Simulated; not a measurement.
# ScGa7N8: band edges up the ladder, part 3 of 4

Aim: the gap, band edges and levels at named points of ScGa7N8.

DFT PBEsol, scalar-relativistic, plane waves, PAW.

## (4) The relaxation

input.yaml

```yaml
crystal:
  lattice:
    - [0.0, 0.0, -5.2085032913]
    - [3.2234745223, 5.5832216495, 0.0]
    - [3.2234745223, -5.5832216495, 0.0]
  atoms:
    - { symbol: Sc, position: [0.0044716397, 0.1666666667, 0.3333333333] }
    - { symbol: Ga, position: [0.0024511937, 0.1678450315, 0.8339225158] }
    - { symbol: Ga, position: [0.0024511937, 0.6660774842, 0.3321549685] }
    - { symbol: Ga, position: [0.0024511937, 0.6660774842, 0.8339225158] }
    - { symbol: Ga, position: [0.5000297539, 0.3357571818, 0.6715143635] }
    - { symbol: Ga, position: [0.5000297539, 0.3357571818, 0.1642428182] }
    - { symbol: Ga, position: [0.5023914552, 0.8333333333, 0.6666666667] }
    - { symbol: Ga, position: [0.5000297539, 0.8284856365, 0.1642428182] }
    - { symbol: "N", position: [0.6020128755, 0.1666666667, 0.3333333333] }
    - { symbol: "N", position: [0.6256810711, 0.165645078, 0.832822539] }
    - { symbol: "N", position: [0.6256810711, 0.667177461, 0.334354922] }
    - { symbol: "N", position: [0.6256810711, 0.667177461, 0.832822539] }
    - { symbol: "N", position: [0.1273833558, 0.340530814, 0.681061628] }
    - { symbol: "N", position: [0.1273833558, 0.340530814, 0.159469186] }
    - { symbol: "N", position: [0.124487906, 0.8333333333, 0.6666666667] }
    - { symbol: "N", position: [0.1273833558, 0.818938372, 0.159469186] }
basis:
  ecutwfc: 420
kpoints:
  mp_grid: { grid: [6, 6, 6] }
hamiltonian:
  xc: pbesol
scf:
  occupations: { method: gaussian, width: 0.02 }
output:
  forces: true
  stress: true
  eigenvalues: true
  write_density: true
  write_potential: true
  elf: true
  volumetric_format: npy
relax:
  adjacent_minimum: "off"
  f_tol: 0.005
  max_steps: 80
  cell: { stress_tol: 0.05 }
```

On the command line:

```bash
$ dft run input.yaml --threads 4 --pin off --max-ram 10240MiB --backend cpu --events-out ev --progress --plain --runs-dir out
```

The log of the run:

```text
Warning: RAYON_NUM_THREADS=4 ignored (pool sized by the plan → 4); use --threads N
Engine: dft, x86_64-unknown-linux-gnu
Pseudopotentials: kind: paw
Pseudopotential: Sc, paw, valence charge 11, recommended cutoff 420 eV (normal), Sc.paw
Pseudopotential: Ga, paw, valence charge 13, recommended cutoff 420 eV (normal), Ga.paw
Pseudopotential: N, paw, valence charge 5, recommended cutoff 420 eV (normal), N.paw
Functional definition: PBEsol
  exchange = pbesol_x
  correlation = pbesol_c
Crystal: 16 atoms, lattice volume = 187.479 Å³
Basis set: ecut = 420 eV, 3689 PW (Γ), exchange–correlation on 72×90×90 points (8 copies of the dense FFT grid, shifted against one another)
Bands: 87, of which v1, the nominal top of the filled ones, is band 71 counted from 1 (70 counted from 0)
Symmetry: 6 space group operations
Space group: P3m1 (ITA 156), of the structure as read, at distance tolerance 5.7e-5 Å
k-points: 34 of 216 (time reversal used)
Non-local potential: Sc, projectors of the file, l = 0: 3, l = 1: 2, l = 2: 3, l = 3: 1
Non-local potential: Ga, projectors of the file, l = 0: 2, l = 1: 2, l = 2: 3, l = 3: 1
Non-local potential: N, projectors of the file, l = 0: 2, l = 1: 2, l = 2: 1
PAW form: soft (Blöchl's): semilocal exchange-correlation on the pseudo side does not see the compensation charge
PAW frozen core: Sc, regenerated for the run's functional, and the local potential with it (the file was generated under x = pbe(κ = 0.804, μ = 0.2195149727645171), c = pbe(β = 0.06672455060314922))
PAW frozen core: Ga, regenerated for the run's functional, and the local potential with it (the file was generated under x = pbe(κ = 0.804, μ = 0.2195149727645171), c = pbe(β = 0.06672455060314922))
PAW frozen core: N, regenerated for the run's functional, and the local potential with it (the file was generated under x = pbe(κ = 0.804, μ = 0.2195149727645171), c = pbe(β = 0.06672455060314922))
PAW one-centre angular grid: Sc, 590 points (default); XC on 64 Gauss nodes
PAW one-centre angular grid: Ga, 590 points (default); XC on 64 Gauss nodes
PAW one-centre angular grid: N, 110 points (default); XC on 64 Gauss nodes
Initial density: superposition of atomic densities (neutral atoms: chi_scale 0, normalization atom), corrected by the library's trained network
Initial wavefunctions: pseudopotential atomic-orbital guess
Functional: x = pbesol(κ = 0.804, μ = 0.12345679012345678), c = pbesol(β = 0.046)
SCF iter   1: F=—  HF=-31352.878255 eV  |F-HF|=—  |Δ(HF+E_count)|=         —  Δρ=1.24e-2  dr2=2.82e-1  ethr=1.77e-3  ⟨swp⟩=6.3  Hψ=12309  notcnv=0  defer=45
preconditioner: auto → Resta (q_TF=auto, 2.605 Å⁻¹)  ε∞=5.0  [insulator: Δε(μ)=2.059 eV  Ē_g=16.103 eV  σ=0.020 eV  W_gap=1.00  n_scr=58 (ndim 8)  ℏωp=32.1 eV  f_vac=0.008  D(μ)=0.00/eV (n_scr^D=0)  ε∞_Penn≈5.0]
SCF iter   2: F=—  HF=-31352.798126 eV  |F-HF|=—  |Δ(HF+E_count)|=   8.01e-2  Δρ=2.30e-3  dr2=1.41e-2  ethr=1.99e-4  ⟨swp⟩=2.0  Hψ=4385  notcnv=0  defer=276
SCF iter   3: F=—  HF=-31352.795046 eV  |F-HF|=—  |Δ(HF+E_count)|=   3.08e-3  Δρ=1.00e-3  dr2=2.48e-3  ethr=9.91e-6  ⟨swp⟩=2.0  Hψ=5362  notcnv=0  defer=276
SCF iter   4: F=—  HF=-31352.794647 eV  |F-HF|=—  |Δ(HF+E_count)|=   3.99e-4  Δρ=3.91e-4  dr2=3.11e-4  ethr=1.75e-6  ⟨swp⟩=2.0  Hψ=3674  notcnv=0  defer=276
SCF iter   5: F=—  HF=-31352.794632 eV  |F-HF|=—  |Δ(HF+E_count)|=   1.46e-5  Δρ=1.81e-4  dr2=7.50e-5  ethr=2.19e-7  ⟨swp⟩=2.0  Hψ=4936  notcnv=0  defer=276
SCF iter   6: F=—  HF=-31352.794568 eV  |F-HF|=—  |Δ(HF+E_count)|=   6.44e-5  Δρ=5.66e-5  dr2=5.63e-6  ethr=5.28e-8  ⟨swp⟩=2.2  Hψ=4693  notcnv=0  defer=276
SCF iter   7: F=—  HF=-31352.794570 eV  |F-HF|=—  |Δ(HF+E_count)|=   1.92e-6  Δρ=1.49e-5  dr2=3.98e-7  ethr=3.96e-9  ⟨swp⟩=2.0  Hψ=4960  notcnv=0  defer=276
SCF iter   8: F=—  HF=-31352.794570 eV  |F-HF|=—  |Δ(HF+E_count)|=   1.88e-8  Δρ=7.57e-6  dr2=1.05e-7  ethr=7.04e-11  ⟨swp⟩=14.1  Hψ=21907  notcnv=0
SCF iter   9: F=-31352.794570 eV  HF=-31352.794570 eV  |F-HF|=1.20e-9  |Δ(HF+E_count)|=   6.70e-9  Δρ=2.20e-6  dr2=1.09e-8  ethr=7.04e-11  ⟨swp⟩=7.1  Hψ=16811  notcnv=0
SCF 1 converged in 9 iterations: F = -31352.794570 eV  dr2 = 1.09e-8
relax step   1: F+E_penalty+E_count = -31352.79456995 eV  Δ(F+E_penalty+E_count) = +0.000e0 eV  max|allowed force component| = 2.614e-3 eV/Å  Δτ_max = 0.0000 Å  P = -0.089 GPa  Ω = 187.479 Å³  (9 SCF iters, dr2 threshold 1.00e-7 eV, accepted)
Crystal: 16 atoms, lattice volume = 187.420 Å³
Initial density: handed on by an earlier stage of this run
Initial wavefunctions: those handed on with the density
iter 1 solved again at ethr=5.81e-9 eV; its pass at ethr=3.10e-3 eV (dr2=8.25e-6 eV) is discarded
SCF iter   1: F=—  HF=-31352.794800 eV  |F-HF|=—  |Δ(HF+E_count)|=         —  Δρ=6.15e-5  dr2=8.09e-6  ethr=5.81e-9  ⟨swp⟩=2.4  Hψ=10547  notcnv=0
preconditioner: auto → Resta (q_TF=auto, 2.605 Å⁻¹)  ε∞=5.0  [insulator: Δε(μ)=2.157 eV  Ē_g=16.105 eV  σ=0.020 eV  W_gap=1.00  n_scr=58 (ndim 8)  ℏωp=32.1 eV  f_vac=0.006  D(μ)=0.00/eV (n_scr^D=0)  ε∞_Penn≈5.0]
SCF iter   2: F=—  HF=-31352.794776 eV  |F-HF|=—  |Δ(HF+E_count)|=   2.37e-5  Δρ=1.67e-5  dr2=6.93e-7  ethr=5.70e-9  ⟨swp⟩=2.0  Hψ=4523  notcnv=0
SCF iter   3: F=—  HF=-31352.794776 eV  |F-HF|=—  |Δ(HF+E_count)|=   1.01e-7  Δρ=8.58e-6  dr2=1.55e-7  ethr=4.88e-10  ⟨swp⟩=2.2  Hψ=3749  notcnv=0
SCF iter   4: F=-31352.794776 eV  HF=-31352.794776 eV  |F-HF|=7.29e-9  |Δ(HF+E_count)|=   8.12e-9  Δρ=3.05e-6  dr2=2.03e-8  ethr=1.44e-11  ⟨swp⟩=6.0  Hψ=16634  notcnv=0
SCF 2 converged in 4 iterations: F = -31352.794776 eV  dr2 = 2.03e-8
relax step   2: F+E_penalty+E_count = -31352.79477613 eV  Δ(F+E_penalty+E_count) = -2.062e-4 eV  max|allowed force component| = 1.976e-3 eV/Å  Δτ_max = 0.0001 Å  P = -0.032 GPa  Ω = 187.420 Å³  energy of the carried Pulay correction = +1.824e-4 eV  (4 SCF iters, dr2 threshold 2.05e-8 eV, accepted)
Initial wavefunctions: pseudopotential atomic-orbital guess (no wavefunctions were taken with the density)
iter 1 solved again at ethr=3.20e-9 eV; its pass at ethr=3.10e-3 eV (dr2=4.55e-6 eV) is discarded
SCF iter   1: F=—  HF=-31352.794743 eV  |F-HF|=—  |Δ(HF+E_count)|=         —  Δρ=3.49e-6  dr2=2.11e-8  ethr=3.20e-9  ⟨swp⟩=3.4  Hψ=21355  notcnv=0
SCF iter   2: F=—  HF=-31352.794722 eV  |F-HF|=—  |Δ(HF+E_count)|=   2.15e-5  Δρ=1.86e-6  dr2=7.80e-9  ethr=1.49e-11  ⟨swp⟩=3.0  Hψ=5406  notcnv=0
SCF iter   3: F=—  HF=-31352.794722 eV  |F-HF|=—  |Δ(HF+E_count)|=  7.39e-10  Δρ=1.07e-6  dr2=2.75e-9  ethr=5.49e-12  ⟨swp⟩=1.0  Hψ=2958  notcnv=0
SCF iter   4: F=-31352.794722 eV  HF=-31352.794722 eV  |F-HF|=4.73e-11  |Δ(HF+E_count)|=  5.31e-10  Δρ=3.94e-7  dr2=1.12e-10  ethr=1.00e-12  ⟨swp⟩=4.3  Hψ=15795  notcnv=0
SCF 3 converged in 4 iterations: F = -31352.794722 eV  dr2 = 1.12e-10
relax step   3: F+E_penalty+E_count = -31352.79472171 eV  Δ(F+E_penalty+E_count) = +5.442e-5 eV  max|allowed force component| = 2.005e-3 eV/Å  Δτ_max = 0.0000 Å  P = -0.033 GPa  Ω = 187.420 Å³  stress off target by 3.65e-2 GPa  SCF on the basis re-selected at this cell (its energy is not comparable with the rows above)  (4 SCF iters)
basis re-selected at this cell: Δ(F+E_penalty+E_count) = +5.442e-5 eV, ΔP = -0.001 GPa vs the last step (what re-selecting the basis moved, of the pressure what is left beyond the Pulay correction that the steps carried, after the strain that the cell walked since its last selection, with what the two solves' SCF thresholds leave and, on support functions, any second-order correction that the steps lacked; it is no measure of the basis error at this ecutwfc). This SCF's stress stands 3.65e-2 GPa from its target on what of the cell is left free (relax.cell.stress_tol is 5.00e-2 GPa) and its largest allowed force component is 2.01e-3 eV/Å (relax.f_tol is 5.00e-3 eV/Å): within both
SCF converged after 4 iterations
Free energy (F): -31352.794722 eV
Harris-Foulkes:  -31352.794722 eV  (|F-HF|=4.73e-11)
Internal energy: -31352.794722 eV  (E = F + TS)
E sigma→0 (E₀):  -31352.794722 eV
Fermi energy:    10.315152 eV
--- Per-component energies (eV) ---
  E_band       = -193.287320
  E_kinetic    = 2121.569404
  E_local      = -14795.184123  (includes V_loc(G=0)·N_el)
  E_nonlocal   = 3457.001436
  E_hartree    = 6681.513089
  E_xc         = -1058.038519
  E_vxc        = -1143.462716  (∫ρ·V_xc dr)
  E_paw        = -15587.021696  (= ΣΔE_a)
  E_vpaw       = -3196.238247  (= ΣTr[D̂ρ^β])
  E_aug_tail   = 0.000551  (compensation charges beyond the density's cutoff)
  E_ewald      = -12179.029523
  E_core_change = 6.394660  (= ΣΔE_core)
  E_smearing   = -0.000000  (= −TS)
  E_closure    = 0.000000  (closes the sum)
  Σ components = -31352.794722   (vs F -31352.794722, Δ=0.00e0)
--- Forces (eV/Å), atoms counted from 1 ---
  atom   1  Sc     0.00000000    -0.00000000    -0.00104156
  atom   2  Ga     0.00023574     0.00013610    -0.00101461
  atom   3  Ga    -0.00023574     0.00013610    -0.00101461
  atom   4  Ga    -0.00000000    -0.00027220    -0.00101461
  atom   5  Ga     0.00106572    -0.00061529    -0.00128941
  atom   6  Ga    -0.00000000     0.00123058    -0.00128941
  atom   7  Ga    -0.00000000     0.00000000    -0.00042061
  atom   8  Ga    -0.00106572    -0.00061529    -0.00128941
  atom   9  N      0.00000000    -0.00000000     0.00112478
  atom  10  N     -0.00011300    -0.00006524     0.00117375
  atom  11  N      0.00011300    -0.00006524     0.00117375
  atom  12  N     -0.00000000     0.00013048     0.00117375
  atom  13  N      0.00173646    -0.00100255     0.00120806
  atom  14  N      0.00000000     0.00200509     0.00120806
  atom  15  N     -0.00000000     0.00000000     0.00011318
  atom  16  N     -0.00173646    -0.00100255     0.00120806
  max |Σ_I F_I| component: 9.18e-6 eV/Å
--- Stress (GPa, compression-positive) ---
       -0.036549      -0.000000      -0.000000
       -0.000000      -0.036549       0.000000
       -0.000000       0.000000      -0.026364
  P = ⅓ Tr σ = -0.0332 GPa (-0.332 kbar)
--- Band table (eV; the first three rows and the last of 34) ---
  k-point 0: bands = ["-37.6262", "-16.5349", "-16.5349", "-16.5063", "-6.1584", "-5.4405", "-5.4405", "-5.3944", "-5.2702", "-5.1111", "-5.1111", "-5.0411", "-3.9645", "-3.9624", "-3.9624", "-3.9191", "-3.9191", "-3.9185", "-3.8845", "-3.8845", "-3.8661", "-3.8355", "-3.8355", "-3.7949", "-3.7949", "-3.7785", "-3.7560", "-3.7560", "-3.7397", "-3.7337", "-3.7210", "-3.7210", "-3.6911", "-3.6911", "-3.6648", "-3.6648", "-3.6507", "-3.6205", "-3.6205", "-3.6169", "-2.5363", "-2.5363", "-2.5062", "-2.2279", "-1.9930", "-1.8297", "-1.8297", "2.7462", "3.0157", "3.0157", "3.5258", "4.2351", "4.2351", "5.3215", "5.3215", "5.5518", "6.7018", "6.7123", "6.8898", "6.8898", "7.3989", "7.3989", "7.9836", "8.3334", "8.3334", "8.4995", "8.5244", "8.5244", "9.2349", "9.2368", "9.2368", "11.3934", "13.2702", "13.2702", "13.5259", "13.8795", "14.2784", "14.2784", "14.6753", "14.7898", "14.7898", "15.8685", "15.8685", "16.5206", "17.3062", "17.4435", "17.4435"]
  k-point 1: bands = ["-37.6262", "-16.5353", "-16.5350", "-16.5063", "-6.0967", "-5.4655", "-5.4382", "-5.3818", "-5.2656", "-5.1184", "-5.1092", "-5.0385", "-3.9615", "-3.9546", "-3.9405", "-3.9292", "-3.9150", "-3.9053", "-3.8898", "-3.8812", "-3.8573", "-3.8348", "-3.8313", "-3.7957", "-3.7915", "-3.7788", "-3.7573", "-3.7562", "-3.7405", "-3.7381", "-3.7273", "-3.7250", "-3.6987", "-3.6924", "-3.6744", "-3.6695", "-3.6597", "-3.6285", "-3.6236", "-3.6203", "-2.8321", "-2.5764", "-2.5409", "-2.2008", "-1.8950", "-1.7812", "-1.7680", "2.8107", "3.1259", "3.1649", "3.7130", "4.3022", "4.4738", "5.0112", "5.2926", "5.7243", "6.4591", "6.4749", "6.8363", "6.9632", "7.3912", "7.5244", "7.9324", "8.0885", "8.1737", "8.3023", "8.4554", "8.6592", "8.6966", "9.1809", "9.1949", "11.9385", "13.3486", "13.5292", "13.8190", "14.0099", "14.2999", "14.3250", "14.7224", "15.0746", "15.0905", "15.8900", "15.9566", "16.5057", "16.9915", "17.3983", "17.5810"]
  k-point 2: bands = ["-37.6262", "-16.5361", "-16.5353", "-16.5062", "-5.9368", "-5.5450", "-5.4336", "-5.3609", "-5.2519", "-5.1370", "-5.1054", "-5.0331", "-3.9492", "-3.9442", "-3.9322", "-3.9159", "-3.8928", "-3.8796", "-3.8791", "-3.8668", "-3.8374", "-3.8259", "-3.8225", "-3.7987", "-3.7872", "-3.7753", "-3.7681", "-3.7648", "-3.7514", "-3.7487", "-3.7376", "-3.7233", "-3.7115", "-3.7046", "-3.6920", "-3.6759", "-3.6729", "-3.6464", "-3.6368", "-3.6209", "-3.2828", "-2.6422", "-2.6134", "-2.1121", "-1.7943", "-1.7647", "-1.6989", "3.0086", "3.4243", "3.4899", "4.1128", "4.3637", "4.7149", "5.1463", "5.2894", "5.7322", "5.9993", "6.1231", "6.4009", "7.1176", "7.1354", "7.3850", "7.6380", "7.7327", "7.9057", "8.2033", "8.2392", "8.5480", "8.7301", "9.0629", "9.0858", "12.8664", "13.4932", "13.8887", "13.9283", "14.3896", "14.4258", "14.4992", "14.8358", "15.7032", "15.7743", "16.0339", "16.2454", "16.3861", "16.8065", "17.2946", "17.4889"]
  k-point 33: bands = ["-37.6262", "-16.5357", "-16.5353", "-16.5132", "-5.4897", "-5.4854", "-5.3981", "-5.3797", "-5.1662", "-5.1453", "-5.0628", "-5.0040", "-3.9036", "-3.8996", "-3.8932", "-3.8875", "-3.8829", "-3.8732", "-3.8714", "-3.8700", "-3.8602", "-3.8582", "-3.8477", "-3.8466", "-3.8306", "-3.7833", "-3.7815", "-3.7710", "-3.7545", "-3.7380", "-3.7240", "-3.7227", "-3.7163", "-3.7011", "-3.6900", "-3.6825", "-3.6770", "-3.6744", "-3.6495", "-3.1332", "-3.0012", "-2.9942", "-2.9857", "-2.9447", "-2.4570", "-1.9492", "-1.8604", "3.2986", "3.6691", "4.3993", "4.4351", "4.5027", "4.6416", "4.6775", "5.2223", "6.0449", "6.3698", "7.0278", "7.1621", "7.1929", "7.3870", "7.4264", "7.4392", "7.6069", "7.6101", "7.8536", "7.9124", "8.0047", "8.3787", "8.7586", "8.8601", "13.7064", "13.8667", "13.9632", "14.2909", "14.5917", "14.9840", "15.1164", "15.4119", "15.7638", "15.7715", "15.8695", "16.5605", "16.6139", "16.7189", "16.8217", "16.8218"]
--- Relaxed structure (2 steps of the walk, 2 accepted, 1 SCFs on fresh bases) ---
  F+E_penalty+E_count = -31352.79472171 eV   max|allowed force component| = 2.005e-3 eV/Å   (the final SCF, on the basis selected at the relaxed cell)
  cell:  # Å, volume = 187.4201 Å³
    - [1.5164174725092838e-19, -9.347629127800275e-34, -5.207766535345318]
    - [3.223198424499463, 5.5827434341090285, -9.384909280862068e-20]
    - [3.223198424499463, -5.5827434341090285, -9.384909280862068e-20]
  atoms:
    - { symbol: Sc, position: [0.004499012554597436, 0.16666666666666669, 0.3333333333333334] }
    - { symbol: Ga, position: [0.0024482284914901366, 0.16783872130284022, 0.8339193606514201] }
    - { symbol: Ga, position: [0.0024482284914901366, 0.66608063934858, 0.33216127869715995] }
    - { symbol: Ga, position: [0.0024482284914901366, 0.6660806393485801, 0.8339193606514204] }
    - { symbol: Ga, position: [0.5000479110627103, 0.33576079320258156, 0.671521586405163] }
    - { symbol: Ga, position: [0.5000479110627103, 0.33576079320258156, 0.16423920679741846] }
    - { symbol: Ga, position: [0.5023910733544313, 0.8333333333333336, 0.6666666666666669] }
    - { symbol: Ga, position: [0.5000479110627103, 0.8284784135948369, 0.16423920679741855] }
    - { symbol: N, position: [0.6020277165469092, 0.16666666666666669, 0.3333333333333334] }
    - { symbol: N, position: [0.625663740833529, 0.16563712598272978, 0.8328185629913649] }
    - { symbol: N, position: [0.625663740833529, 0.6671814370086352, 0.3343628740172703] }
    - { symbol: N, position: [0.625663740833529, 0.6671814370086353, 0.8328185629913651] }
    - { symbol: N, position: [0.12737442976308044, 0.34053759452305954, 0.6810751890461189] }
    - { symbol: N, position: [0.12737442976308044, 0.34053759452305943, 0.15946240547694068] }
    - { symbol: N, position: [0.12447926699163207, 0.8333333333333336, 0.6666666666666669] }
    - { symbol: N, position: [0.12737442976308044, 0.8189248109538814, 0.15946240547694063] }
```

Wall time 2 min (4 threads of AMD EPYC (Zen 3), shared host); peak memory 0.94 GiB.

The steps of the relaxation:

```csv
step,energy from step 1 (eV/cell),largest force component (eV/Å),pressure (GPa),volume (Å³)
1,0.0000,0.0026,-0.09,187.48
2,-0.0002,0.0020,-0.03,187.42
3,-0.0002,0.0020,-0.03,187.42
```

Step 1 is the start. Step 3 repeats the geometry before it on a plane-wave basis chosen anew for that cell, so its energy need not be comparable with the rows above.

|  | before | after | change |
| --- | --- | --- | --- |
| a (Å) | 5.209 | 5.208 | 0.0 % |
| b (Å) | 6.447 | 6.446 | 0.0 % |
| c (Å) | 6.447 | 6.446 | 0.0 % |
| volume (Å³/atom) | 11.72 | 11.71 | 0.0 % |
| shortest distance (Å) | 1.932 | 1.931 | 0.0 % |
| space group (0.01 Å) | P3m1 | P3m1 | same |

Forces and stress were held to the start's 6 operations: a distortion of lower symmetry was not tested.

Density in a lattice plane of the grid's cell (edges 5.21 and 6.45 Å, at 0.166 of the third edge), which holds Sc and Ga and N.

Ten even steps from '0' (0.06 e/Å³) to '9' (41.39 e/Å³):
```
00000000000000000000
21000000000000000001
95100000000000000004
63000000000000000003
00000000000000000000
00000000000000000000
00000000000000000000
00000000000000000000
00000000000000000000
00000000000000000000
00000000000000000000
11000000000000000000
11100000000000000001
11000000000000000001
00000000000000000000
00000000000000000000
00000000000000000000
00000000000000000000
00000000000000000000
00000000000000000000
```
Columns run along the first of these edges and rows up along the second, over one cell in 20 and 20 even steps from the bottom left corner. Atoms in the plane (fractional): Sc at (0.00, 0.33), Ga at (0.00, 0.83), N at (0.60, 0.33), N at (0.63, 0.83).

ELF in the same plane.

Ten even steps from '0' (0.03) to '9' (0.83):
```
22222100146899874222
00121000269988996210
10021000379722796200
00121000379844896210
01221100268999985221
22333211135788753222
45665321122344321112
57776421122211100013
35776421122222100001
11234311123455531000
65200001357999862036
77840002589878983278
14882002699515993475
25882002699636993486
87630001479989982168
43211111246788751014
12455321122334320000
56776421122211100012
56776421122222110013
24554311122455431112
```
Columns run along the first of these edges and rows up along the second, over one cell in 20 and 20 even steps from the bottom left corner. Atoms in the plane (fractional): Sc at (0.00, 0.33), Ga at (0.00, 0.83), N at (0.60, 0.33), N at (0.63, 0.83).

Both are smooth fields of the valence electrons: close to the nuclei they are not physical.

The highest ELF values outside the cores: 0.87 on the N–Sc line, 0.7 Å from N; 0.86 on the N–Ga line, 0.7 Å from N; 0.85 in the shell around N, 0.5 Å from N.

[end of part 3 of 4]
